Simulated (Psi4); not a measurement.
# TPSSh/cc-pVDZ run of C3H10Si (trimethylsilane), part 2 of 2

Psi4 1.11. Earlier steps stand in the parts before.

## 3. The doublet cation: energy and gradient at UTPSSh/cc-pVDZ

c3h10si.json

```json
{
 "schema_name": "qcschema_input",
 "schema_version": 1,
 "molecule": {
  "schema_name": "qcschema_molecule",
  "schema_version": 2,
  "symbols": ["C", "Si", "C", "C", "H", "H", "H", "H", "H", "H", "H", "H", "H", "H"],
  "geometry": [-1.80808996, 2.0458175, -1.96229161, -0.64023921, -0.02759, 0.65932544, 2.34212656, 1.29276164, 2.03674682, -0.09694295, -3.31968188, -0.52458797, -3.5679919, 1.31751705, -2.7607009, -2.16543717, 3.96596822, -1.29087192, -0.41876331, 2.15674443, -3.48824545, -2.60687719, -0.11206076, 2.68416699, 3.83425431, 1.38611411, 0.61000359, 3.02696331, 0.11999761, 3.59274731, 2.04430572, 3.20138503, 2.76712596, -1.83076667, -4.12716186, -1.30353308, 1.3358474, -3.33971298, -2.01388113, 0.55161106, -4.56009811, 0.99399594],
  "molecular_charge": 1,
  "molecular_multiplicity": 2,
  "fix_symmetry": "c1"
 },
 "driver": "gradient",
 "model": {
  "method": "tpssh",
  "basis": "cc-pVDZ"
 },
 "keywords": {
  "reference": "uks",
  "puream": true,
  "e_convergence": 1e-09,
  "d_convergence": 1e-08,
  "scf_type": "pk",
  "dft_radial_points": 99,
  "dft_spherical_points": 590,
  "maxiter": 200
 }
}
```

Command:

```
$ psi4 --qcschema c3h10si.json -n 1 --memory 1600MB
```

stdout:

```text
Psi4 1.11 release

gradient() will perform analytic gradient computation.

   => Loading Basis Set <=

    Name: CC-PVDZ
    Role: ORBITAL
    Keyword: BASIS

         ---------------------------------------------------------
                                   SCF
                              UKS Reference
                        1 Threads,   1525 MiB Core
         ---------------------------------------------------------

  ==> Geometry <==

    Molecular point group: c1
    Full point group: C1

    Geometry (in Bohr), charge = 1, multiplicity = 2:

       Center              X                  Y                   Z               Mass
    ------------   -----------------  -----------------  -----------------  -----------------
         C           -1.639809133579     2.053060147238    -2.135587754746    12.000000000000
         SI          -0.471958383579    -0.020347352762     0.486029295254    27.976926534650
         C            2.510407386421     1.300004287238     1.863450675254    12.000000000000
         C            0.071337876421    -3.312439232762    -0.697884114746    12.000000000000
         H           -3.399711073579     1.324759697238    -2.933997044746     1.007825032230
         H           -1.997156343579     3.973210867238    -1.464168064746     1.007825032230
         H           -0.250482483579     2.163987077238    -3.661541594746     1.007825032230
         H           -2.438596363579    -0.104818112762     2.510870845254     1.007825032230
         H            4.002535136421     1.393356757238     0.436707445254     1.007825032230
         H            3.195244136421     0.127240257238     3.419451165254     1.007825032230
         H            2.212586546421     3.208627677238     2.593829815254     1.007825032230
         H           -1.662485843579    -4.119919212762    -1.476829224746     1.007825032230
         H            1.504128226421    -3.332470332762    -2.187177274746     1.007825032230
         H            0.719891886421    -4.552855462762     0.820699795254     1.007825032230

  Running in c1 symmetry.

  Rotational constants: A =      0.17776  B =      0.17776  C =      0.10499 [cm^-1]
  Rotational constants: A =   5328.98449  B =   5328.96728  C =   3147.46440 [MHz]
  Nuclear repulsion =  175.332631918618233

  Charge       = 1
  Multiplicity = 2
  Electrons    = 41
  Nalpha       = 21
  Nbeta        = 20

  ==> Algorithm <==

  SCF Algorithm Type is PK.
  DIIS enabled.
  MOM disabled.
  Fractional occupation disabled.
  Guess Type is SAD.
  Energy threshold   = 1.00e-09
  Density threshold  = 1.00e-08
  Integral threshold = 1.00e-12

  ==> Primary Basis <==

  Basis Set: CC-PVDZ
    Blend: CC-PVDZ
    Number of shells: 56
    Number of basis functions: 110
    Number of Cartesian functions: 114
    Spherical Harmonics?: true
    Max angular momentum: 2

  ==> DFT Potential <==

   => LibXC <=

    Version 7.1.2

   => Composite Functional: TPSSH <=

    TPSSh Hyb-GGA Exchange-Correlation Functional

    Deriv               =              1
    GGA                 =           TRUE
    Meta                =           TRUE

    Exchange Hybrid     =           TRUE
    MP2 Hybrid          =          FALSE

   => Exchange Functionals <=

    0.9000   Tao, Perdew, Staroverov & Scuseria

   => Exact (HF) Exchange <=

    0.1000               HF

   => Correlation Functionals <=

    1.0000   Tao, Perdew, Staroverov & Scuseria

   => LibXC Density Thresholds  <==

    XC_HYB_MGGA_XC_TPSSH:  1.00E-15

   => Molecular Quadrature <=

    Radial Scheme          =       TREUTLER
    Pruning Scheme         =           NONE
    Nuclear Scheme         =       TREUTLER

    Blocking Scheme        =         OCTREE
    BS radius alpha        =              1
    Pruning alpha          =              1
    Radial Points          =             99
    Spherical Points       =            590
    Total Points           =         767289
    Total Blocks           =           5340
    Max Points             =            256
    Max Functions          =            110
    Weights Tolerance      =       1.00E-15

  ==> Integral Setup <==

  Using in-core PK algorithm.
   Calculation information:
      Number of atoms:                  14
      Number of AO shells:              56
      Number of primitives:            166
      Number of atomic orbitals:       114
      Number of basis functions:       110

      Integral cutoff                 1.00e-12
      Number of threads:                 1

  Performing in-core PK
  Using 37277130 doubles for integral storage.
  We computed 1242298 shell quartets total.
  Whereas there are 1274406 unique shell quartets.

  ==> DiskJK: Disk-Based J/K Matrices <==

    J tasked:                  Yes
    K tasked:                  Yes
    wK tasked:                  No
    Memory [MiB]:             1117
    Schwarz Cutoff:          1E-12

  Cached 0.5% of DFT collocation blocks in 0.028 [GiB].

  Minimum eigenvalue in the overlap matrix is 4.2435669171E-03.
  Reciprocal condition number of the overlap matrix is 7.7556367916E-04.
    Using symmetric orthogonalization.

  ==> Pre-Iterations <==

  SCF Guess: Superposition of Atomic Densities via on-the-fly atomic UHF (no occupation information).

   -------------------------
    Irrep   Nso     Nmo
   -------------------------
     A        110     110
   -------------------------
    Total     110     110
   -------------------------

  ==> Iterations <==

                        Total Energy        Delta E     RMS |[F,P]|

   @UKS iter SAD:  -409.13332073825040   -4.09133e+02   0.00000e+00
   @UKS iter   1:  -408.95601367452258    1.77307e-01   9.14431e-03 ADIIS/DIIS
   @UKS iter   2:  -408.50095228871345    4.55061e-01   1.13325e-02 ADIIS/DIIS
   @UKS iter   3:  -409.47224199917332   -9.71290e-01   1.51847e-03 ADIIS/DIIS
   @UKS iter   4:  -409.45435070191161    1.78913e-02   2.40493e-03 ADIIS/DIIS
   @UKS iter   5:  -409.47398327818291   -1.96326e-02   1.87061e-03 ADIIS/DIIS
   @UKS iter   6:  -409.49471248932031   -2.07292e-02   1.24963e-03 ADIIS/DIIS
   @UKS iter   7:  -409.50440825681017   -9.69577e-03   8.44245e-04 ADIIS/DIIS
   @UKS iter   8:  -409.51047068833645   -6.06243e-03   2.60756e-04 ADIIS/DIIS
   @UKS iter   9:  -409.51106825272791   -5.97564e-04   1.66763e-04 ADIIS/DIIS
   @UKS iter  10:  -409.51127916016128   -2.10907e-04   1.04494e-04 ADIIS/DIIS
   @UKS iter  11:  -409.51134630423758   -6.71441e-05   8.21623e-05 DIIS
   @UKS iter  12:  -409.51138779285486   -4.14886e-05   5.80664e-05 DIIS
   @UKS iter  13:  -409.51141168057336   -2.38877e-05   3.73430e-05 DIIS
   @UKS iter  14:  -409.51141817025848   -6.48969e-06   2.93418e-05 DIIS
   @UKS iter  15:  -409.51142154550496   -3.37525e-06   2.35569e-05 DIIS
   @UKS iter  16:  -409.51142595811234   -4.41261e-06   1.07603e-05 DIIS
   @UKS iter  17:  -409.51142752352087   -1.56541e-06   3.46373e-06 DIIS
   @UKS iter  18:  -409.51142765993643   -1.36416e-07   8.40280e-07 DIIS
   @UKS iter  19:  -409.51142766735268   -7.41625e-09   2.46110e-07 DIIS
   @UKS iter  20:  -409.51142766782027   -4.67594e-10   1.19085e-07 DIIS
   @UKS iter  21:  -409.51142766797960   -1.59332e-10   1.58785e-08 DIIS
   @UKS iter  22:  -409.51142766798159   -1.98952e-12   7.33005e-09 DIIS
  Energy and wave function converged.

  ==> Post-Iterations <==

   Electrons on quadrature grid:
      Nalpha   =   20.9999985605 ; deviation = -1.440e-06
      Nbeta    =   19.9999983598 ; deviation = -1.640e-06
      Ntotal   =   40.9999969203 ; deviation = -3.080e-06

   @Spin Contamination Metric:   5.134330940E-03
   @S^2 Expected:                7.500000000E-01
   @S^2 Observed:                7.551343309E-01
   @S   Expected:                5.000000000E-01
   @S   Observed:                5.000000000E-01

    Orbital Energies [Eh]
    ---------------------

    Alpha Occupied:

       1A    -66.235970     2A    -10.346590     3A    -10.323543
       4A    -10.323418     5A     -5.453341     6A     -3.805238
       7A     -3.799324     8A     -3.798991     9A     -0.927697
      10A     -0.889004    11A     -0.877108    12A     -0.688602
      13A     -0.619180    14A     -0.613205    15A     -0.600763
      16A     -0.588508    17A     -0.580364    18A     -0.576290
      19A     -0.535261    20A     -0.517258    21A     -0.515580

    Alpha Virtual:

      22A     -0.130675    23A     -0.126960    24A     -0.126929
      25A     -0.100238    26A     -0.070406    27A     -0.065642
      28A     -0.058713    29A     -0.053508    30A     -0.045728
      31A     -0.038712    32A     -0.027256    33A     -0.024836
      34A     -0.007644    35A      0.122962    36A      0.124638
      37A      0.132124    38A      0.161077    39A      0.169609
      40A      0.218067    41A      0.288279    42A      0.294647
      43A      0.297601    44A      0.342222    45A      0.343808
      46A      0.360155    47A      0.366222    48A      0.367504
      49A      0.373088    50A      0.432579    51A      0.446995
      52A      0.450370    53A      0.456244    54A      0.483338
      55A      0.488126    56A      0.501498    57A      0.528086
      58A      0.553083    59A      0.561633    60A      0.616249
      61A      0.624147    62A      0.694750    63A      0.754237
      64A      0.792900    65A      0.803060    66A      0.946724
      67A      0.950994    68A      0.975634    69A      0.981781
      70A      1.006244    71A      1.079526    72A      1.226893
      73A      1.240551    74A      1.240962    75A      1.306240
      76A      1.308356    77A      1.382532    78A      1.410726
      79A      1.411018    80A      1.457348    81A      1.463959
      82A      1.472017    83A      1.474761    84A      1.484731
      85A      1.489545    86A      1.509127    87A      1.527595
      88A      1.542776    89A      1.548111    90A      1.687712
      91A      1.688075    92A      1.763555    93A      1.795287
      94A      1.803429    95A      1.810638    96A      1.916042
      97A      1.924348    98A      1.959519    99A      1.985931
     100A      1.990229   101A      2.036017   102A      2.225689
     103A      2.248457   104A      2.249335   105A      2.275597
     106A      2.277728   107A      2.292352   108A      2.292762
     109A      2.336797   110A      2.340747

    Beta Occupied:

       1A    -66.235038     2A    -10.341365     3A    -10.320401
       4A    -10.320289     5A     -5.452436     6A     -3.801017
       7A     -3.799400     8A     -3.798863     9A     -0.911799
      10A     -0.874229    11A     -0.866570    12A     -0.670183
      13A     -0.611704    14A     -0.606162    15A     -0.594432
      16A     -0.584843    17A     -0.576466    18A     -0.569035
      19A     -0.502824    20A     -0.495078

    Beta Virtual:

      21A     -0.470143    22A     -0.124155    23A     -0.121505
      24A     -0.119385    25A     -0.094400    26A     -0.065859
      27A     -0.059897    28A     -0.055841    29A     -0.041387
      30A     -0.038207    31A     -0.034108    32A     -0.023632
      33A     -0.020427    34A     -0.003519    35A      0.126233
      36A      0.130142    37A      0.136975    38A      0.171267
      39A      0.172328    40A      0.229589    41A      0.292781
      42A      0.302587    43A      0.303688    44A      0.347051
      45A      0.350668    46A      0.365788    47A      0.372027
      48A      0.372168    49A      0.376989    50A      0.439505
      51A      0.454712    52A      0.458536    53A      0.462484
      54A      0.488974    55A      0.493785    56A      0.511143
      57A      0.533433    58A      0.564107    59A      0.569517
      60A      0.629654    61A      0.634565    62A      0.704966
      63A      0.764572    64A      0.804670    65A      0.810922
      66A      0.955381    67A      0.959471    68A      0.985434
      69A      0.987601    70A      1.014010    71A      1.087694
      72A      1.233567    73A      1.245426    74A      1.245783
      75A      1.317921    76A      1.318304    77A      1.394883
      78A      1.419259    79A      1.420609    80A      1.466755
      81A      1.473286    82A      1.480605    83A      1.480688
      84A      1.494417    85A      1.496744    86A      1.517203
      87A      1.536838    88A      1.551862    89A      1.555142
      90A      1.695740    91A      1.696164    92A      1.772703
      93A      1.803838    94A      1.810398    95A      1.819636
      96A      1.925390    97A      1.930366    98A      1.964973
      99A      1.992737   100A      1.996747   101A      2.042382
     102A      2.237806   103A      2.256364   104A      2.259205
     105A      2.288489   106A      2.289828   107A      2.299292
     108A      2.300787   109A      2.346213   110A      2.349663

    Final Occupation by Irrep:
              A
    DOCC [    20 ]
    SOCC [     1 ]
    NA   [    21 ]
    NB   [    20 ]

  @UKS Final Energy:  -409.51142766798159

   => Energetics <=

    Nuclear Repulsion Energy =            175.3326319186182332
    One-Electron Energy =                -899.9764178637892655
    Two-Electron Energy =                 351.9178385980802659
    DFT Exchange-Correlation Energy =     -36.7854803208909118
    Empirical Dispersion Energy =           0.0000000000000000
    VV10 Nonlocal Energy =                  0.0000000000000000
    Total Energy =                       -409.5114276679815930

  UHF NO Occupations:
  HONO-2 :   19  A 1.9992706
  HONO-1 :   20  A 1.9988212
  HONO-0 :   21  A 1.0000000
  LUNO+0 :   22  A 0.0011788
  LUNO+1 :   23  A 0.0007294
  LUNO+2 :   24  A 0.0002313
  LUNO+3 :   25  A 0.0001284

Computation Completed

Properties will be evaluated at   0.000000,   0.000000,   0.000000 [a0]

Properties computed using the SCF density matrix

 Multipole Moments:

 ------------------------------------------------------------------------------------
     Multipole            Electronic (a.u.)      Nuclear  (a.u.)        Total (a.u.)
 ------------------------------------------------------------------------------------

 L = 1.  Multiply by 2.5417464519 to convert [e a0] to [Debye]
 Dipole X            :         -0.6321523            0.9301532            0.2980009
 Dipole Y            :          0.0420515            0.0400075            0.0820589
 Dipole Z            :          0.9059128           -0.9578712           -0.0519584
 Magnitude           :                                                    0.3134292

 ------------------------------------------------------------------------------------

	total time  =        176 seconds =       2.93 minutes

         ------------------------------------------------------------
                                   SCF GRAD
         ------------------------------------------------------------

  ==> Geometry <==

    Molecular point group: c1
    Full point group: C1

    Geometry (in Bohr), charge = 1, multiplicity = 2:

       Center              X                  Y                   Z               Mass
    ------------   -----------------  -----------------  -----------------  -----------------
         C           -1.639809133579     2.053060147238    -2.135587754746    12.000000000000
         SI          -0.471958383579    -0.020347352762     0.486029295254    27.976926534650
         C            2.510407386421     1.300004287238     1.863450675254    12.000000000000
         C            0.071337876421    -3.312439232762    -0.697884114746    12.000000000000
         H           -3.399711073579     1.324759697238    -2.933997044746     1.007825032230
         H           -1.997156343579     3.973210867238    -1.464168064746     1.007825032230
         H           -0.250482483579     2.163987077238    -3.661541594746     1.007825032230
         H           -2.438596363579    -0.104818112762     2.510870845254     1.007825032230
         H            4.002535136421     1.393356757238     0.436707445254     1.007825032230
         H            3.195244136421     0.127240257238     3.419451165254     1.007825032230
         H            2.212586546421     3.208627677238     2.593829815254     1.007825032230
         H           -1.662485843579    -4.119919212762    -1.476829224746     1.007825032230
         H            1.504128226421    -3.332470332762    -2.187177274746     1.007825032230
         H            0.719891886421    -4.552855462762     0.820699795254     1.007825032230

  Nuclear repulsion =  175.332631918618233

  ==> Basis Set <==

  Basis Set: CC-PVDZ
    Blend: CC-PVDZ
    Number of shells: 56
    Number of basis functions: 110
    Number of Cartesian functions: 114
    Spherical Harmonics?: true
    Max angular momentum: 2

  ==> DirectJKGrad: Integral-Direct SCF Gradients <==

    Gradient:                    1
    J tasked:                  Yes
    K tasked:                  Yes
    wK tasked:                  No
    Integrals threads:           1
    Schwarz Cutoff:          1E-12

  ==> DFT Potential <==

   => LibXC <=

    Version 7.1.2

   => Composite Functional: TPSSH <=

    TPSSh Hyb-GGA Exchange-Correlation Functional

    Deriv               =              1
    GGA                 =           TRUE
    Meta                =           TRUE

    Exchange Hybrid     =           TRUE
    MP2 Hybrid          =          FALSE

   => Exchange Functionals <=

    0.9000   Tao, Perdew, Staroverov & Scuseria

   => Exact (HF) Exchange <=

    0.1000               HF

   => Correlation Functionals <=

    1.0000   Tao, Perdew, Staroverov & Scuseria

   => LibXC Density Thresholds  <==

    XC_HYB_MGGA_XC_TPSSH:  1.00E-15

   => Molecular Quadrature <=

    Radial Scheme          =       TREUTLER
    Pruning Scheme         =           NONE
    Nuclear Scheme         =       TREUTLER

    Blocking Scheme        =         OCTREE
    BS radius alpha        =              1
    Pruning alpha          =              1
    Radial Points          =             99
    Spherical Points       =            590
    Total Points           =         767289
    Total Blocks           =           5340
    Max Points             =            256
    Max Functions          =            110
    Weights Tolerance      =       1.00E-15

  -Total Gradient:
     Atom            X                  Y                   Z
    ------   -----------------  -----------------  -----------------
       1       -0.003881754005    -0.030279479425     0.006228527076
       2        0.036387355600     0.011298932643    -0.001482816376
       3       -0.046034944332    -0.013425914497     0.004656684099
       4       -0.020590825915     0.021926514947    -0.007805136879
       5        0.010670680168     0.011965469370    -0.007455670868
       6        0.002460203258    -0.006289914982     0.000567147249
       7       -0.011282517191     0.001718261819     0.000155001755
       8        0.007089739309     0.003301263814     0.003926850343
       9       -0.004064432051    -0.000296845179     0.003762553838
      10        0.007321670517     0.016287998603    -0.003262109129
      11        0.015362525574    -0.009016648641     0.003499290622
      12        0.016412948745    -0.006003673886    -0.002604767090
      13       -0.008391663052    -0.007237101234     0.002549526584
      14       -0.001459352591     0.006050701160    -0.002738907318

	total time  =         23 seconds =       0.38 minutes

    Psi4 run time: 0:03:18.56
```

It took 3.3 min on 1 thread of Intel Xeon 6975P-C (Granite Rapids), shared host; peak memory 0.67 GiB.

## 4. Outcome

What follows sums up all 2 parts.

Level: TPSSh/cc-pVDZ.

| quantity | value |
| --- | --- |
| singlet C3H10Si: total energy | -409.88963 Eh |
| singlet C3H10Si: dipole moment | 0.62 D |
| singlet C3H10Si: HOMO energy | -7.76 eV |
| singlet C3H10Si: LUMO energy | 1.53 eV |
| singlet C3H10Si: HOMO–LUMO gap | 9.29 eV |
| doublet cation: total energy | -409.51143 Eh |
| doublet cation: HOMO energy (highest over α and β) | -13.47 eV |
| doublet cation: LUMO energy (lowest over α and β) | -12.79 eV |
| doublet cation: ⟨S²⟩ | 0.755 |
| doublet cation: largest force on an atom | 2.477 eV/Å |
| vertical ionisation energy (to the doublet cation) | 10.291 eV |

The vertical ionisation energy comes to 10.29 eV (237 kcal/mol). −ε(HOMO) before ionisation, 7.76 eV, is 2.53 eV below this ionisation energy.
